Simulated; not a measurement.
# TaAl4: a trial structure relaxed, part 3 of 3

Where does this trial cell of TaAl4 go when cell and atoms are let free?

DFT PBE, scalar-relativistic, plane waves, PAW. Earlier steps stand in the parts before.

## Step 4: Full relaxation

The end of the coarse run is made exact in the group found at a tolerance of 0.06 Å and reduced to its primitive cell.

input.yaml

```yaml
crystal:
  lattice:
    - [-3.0438114781, 3.0438114781, 3.0438114781]
    - [3.0438114781, -3.0438114781, 3.0438114781]
    - [3.0438114781, 3.0438114781, -3.0438114781]
  atoms:
    - { symbol: Ta, position: [0.0, 0.0, 0.0] }
    - { symbol: Al, position: [0.5, 0.5, 0.5] }
    - { symbol: Al, position: [0.5, 0.0, 0.0] }
    - { symbol: Al, position: [0.0, 0.0, 0.5] }
    - { symbol: Al, position: [0.0, 0.5, 0.0] }
basis:
  ecutwfc: 420
kpoints:
  mp_grid: { grid: [10, 10, 10] }
hamiltonian:
  xc: pbe
scf:
  occupations: { method: gaussian, width: 0.1 }
output:
  forces: true
  stress: true
  eigenvalues: true
relax:
  adjacent_minimum: "off"
  f_tol: 0.01
  max_steps: 80
  cell: { stress_tol: 0.05 }
```

Launch:

```sh
$ dft run input.yaml --threads 1 --pin off --max-ram 2560MiB --backend cpu --events-out ev --progress --plain --runs-dir out
```

Log, shortened:

```text
Warning: RAYON_NUM_THREADS=1 ignored (pool sized by the plan → 1); use --threads N
[...]
Pseudopotentials: kind: paw
Pseudopotential: Ta, paw, valence charge 13, recommended cutoff 420 eV (normal), Ta.paw
Pseudopotential: Al, paw, valence charge 3, recommended cutoff 420 eV (normal), Al.paw
Functional definition: PBE
[...]
Crystal: 5 atoms, lattice volume = 112.801 Å³
[...]
  cell:  # Å, volume = 113.4821 Å³
    - [-3.0499243203130715, 3.0499243203130715, 3.0499243203130715]
    - [3.0499243203130715, -3.0499243203130715, 3.0499243203130715]
    - [3.0499243203130715, 3.0499243203130715, -3.0499243203130715]
  atoms:
    - { symbol: Ta, position: [-1.812525795228522e-37, -2.636401156662185e-37, -6.591002891528129e-38] }
    - { symbol: Al, position: [0.5, 0.5, 0.5] }
    - { symbol: Al, position: [0.5, 0.0, 0.0] }
    - { symbol: Al, position: [0.0, 0.0, 0.5] }
    - { symbol: Al, position: [0.0, 0.5, 0.0] }
```

Wall time 19 s (1 thread of Intel Xeon at 2.70GHz, shared host); peak memory 0.44 GiB.

The steps of the relaxation:

| step | E - E(step 1) (eV/cell) | largest force component (eV/Å) | pressure (GPa) | volume (Å³) |
| --- | --- | --- | --- | --- |
| 1 | 0.0000 | 0.0000 | 0.41 | 112.80 |
| 2 | -0.0003 | 0.0000 | -0.24 | 113.89 |
| 3 | -0.0007 | 0.0000 | 0.00 | 113.48 |
| 4 | -0.0009 | 0.0000 | 0.00 | 113.48 |

Step 1 is the start. Step 4 repeats the geometry before it on a plane-wave basis chosen anew for that cell, so its energy need not be comparable with the rows above.

Lengths and angles in the start's conventional setting:

|  | before | after | change |
| --- | --- | --- | --- |
| a (Å) | 6.088 | 6.100 | +0.2 % |
| b (Å) | 6.088 | 6.100 | +0.2 % |
| c (Å) | 6.088 | 6.100 | +0.2 % |
| volume (Å³/atom) | 22.56 | 22.70 | +0.6 % |
| shortest distance (Å) | 2.636 | 2.641 | +0.2 % |
| space group (0.01 Å) | Im-3m | Im-3m | same |

Forces and stress were held to the start's 48 operations: a distortion of lower symmetry was not tested.

## Step 5: Changing settings: hubbard.sites [{species: Ta, l: d, u_eff: 1.0}], hubbard.double_counting fll

Edit input.yaml of step 4 so:

```diff
@@ -17,2 +17,3 @@
   xc: pbe
+  hubbard: { sites: [{ species: Ta, l: d, u_eff: 1.0 }], double_counting: fll }
 scf:
@@ -21,4 +22,4 @@
   forces: true
+  eigenvalues: true
   stress: true
-  eigenvalues: true
 relax:
```

Launch:

```sh
$ dft run input.yaml --threads 1 --pin off --max-ram 2560MiB --backend cpu --events-out ev --progress --plain --runs-dir out
```

Log, shortened:

```text
Warning: RAYON_NUM_THREADS=1 ignored (pool sized by the plan → 1); use --threads N
Ta: projections on atomic orbitals take those of the free atom [Kr 4d10 4f14] 5s2 5p6 5d3 6s2, of charge +0.00 (hamiltonian.pseudopotentials.projection_atoms); the dataset's partial waves leave at most 6.0e-5 of an orbital's norm unspanned inside its sphere
[...]
  cell:  # Å, volume = 114.0065 Å³
    - [-3.0546156906189443, 3.0546156906189443, 3.0546156906189443]
    - [3.0546156906189443, -3.0546156906189443, 3.0546156906189443]
    - [3.0546156906189443, 3.0546156906189443, -3.0546156906189443]
  atoms:
    - { symbol: Ta, position: [6.591002891836471e-38, 2.142075939732078e-37, 1.812525795159137e-37] }
    - { symbol: Al, position: [0.5, 0.5, 0.5] }
    - { symbol: Al, position: [0.5, 0.0, 0.0] }
    - { symbol: Al, position: [0.0, 0.0, 0.5] }
    - { symbol: Al, position: [0.0, 0.5, 0.0] }
```

Run time: 31 s. Hardware: 1 thread of Intel Xeon at 2.70GHz, shared host; peak memory 0.52 GiB.

| run | ending | energy change | pressure (GPa) | gap (eV) | force (eV/Å) | cycles | time |
| --- | --- | --- | --- | --- | --- | --- | --- |
| step 4 | converged | 0 | 0.0 | 0.00 | 0.00 | - | 19 s |
| variant | converged | +235.1 meV/atom (Hubbard term changed: no physical gain or loss) | 0.0 | 0.00 | 0.00 | - | 31 s |

Changing the Hubbard U and double counting of the Hubbard term moves the energy by +235.1 meV/atom, and the final volume goes from 113.48 to 114.01 Å³. The U term adds an energy of its own, so the shift says nothing about which run is better. Cost: 31 s against 19 s.

## Step 6: Outcome

The summary covers parts 1 to 3. Changes of volume or cell count from the first structure of part 1.

| quantity | value |
| --- | --- |
| symmetry at the end (tolerance 0.05 Å) | space group Im-3m (No. 229) |
| conventional cell | a = 6.100 Å, b = 6.100 Å, c = 6.100 Å, α = 90.00°, β = 90.00°, γ = 90.00° |
| volume | 22.70 Å³/atom |
| energy over the elements | +0.26 eV/atom |
| gap on the mesh | none (metal) |

The symmetry goes from space group I-43m (No. 217) to space group Im-3m (No. 229), and the volume per atom grows by 11.3 % from the first guess. With a positive formation energy it can't be a ground state. No finished test with a distortion of lower symmetry is shown, so the end may be a saddle point. The runs treat Ta without spin-orbit coupling. Where forces pass 15 eV/Å atoms stand far too close, the PAW spheres overlap strongly and those numbers are rough.
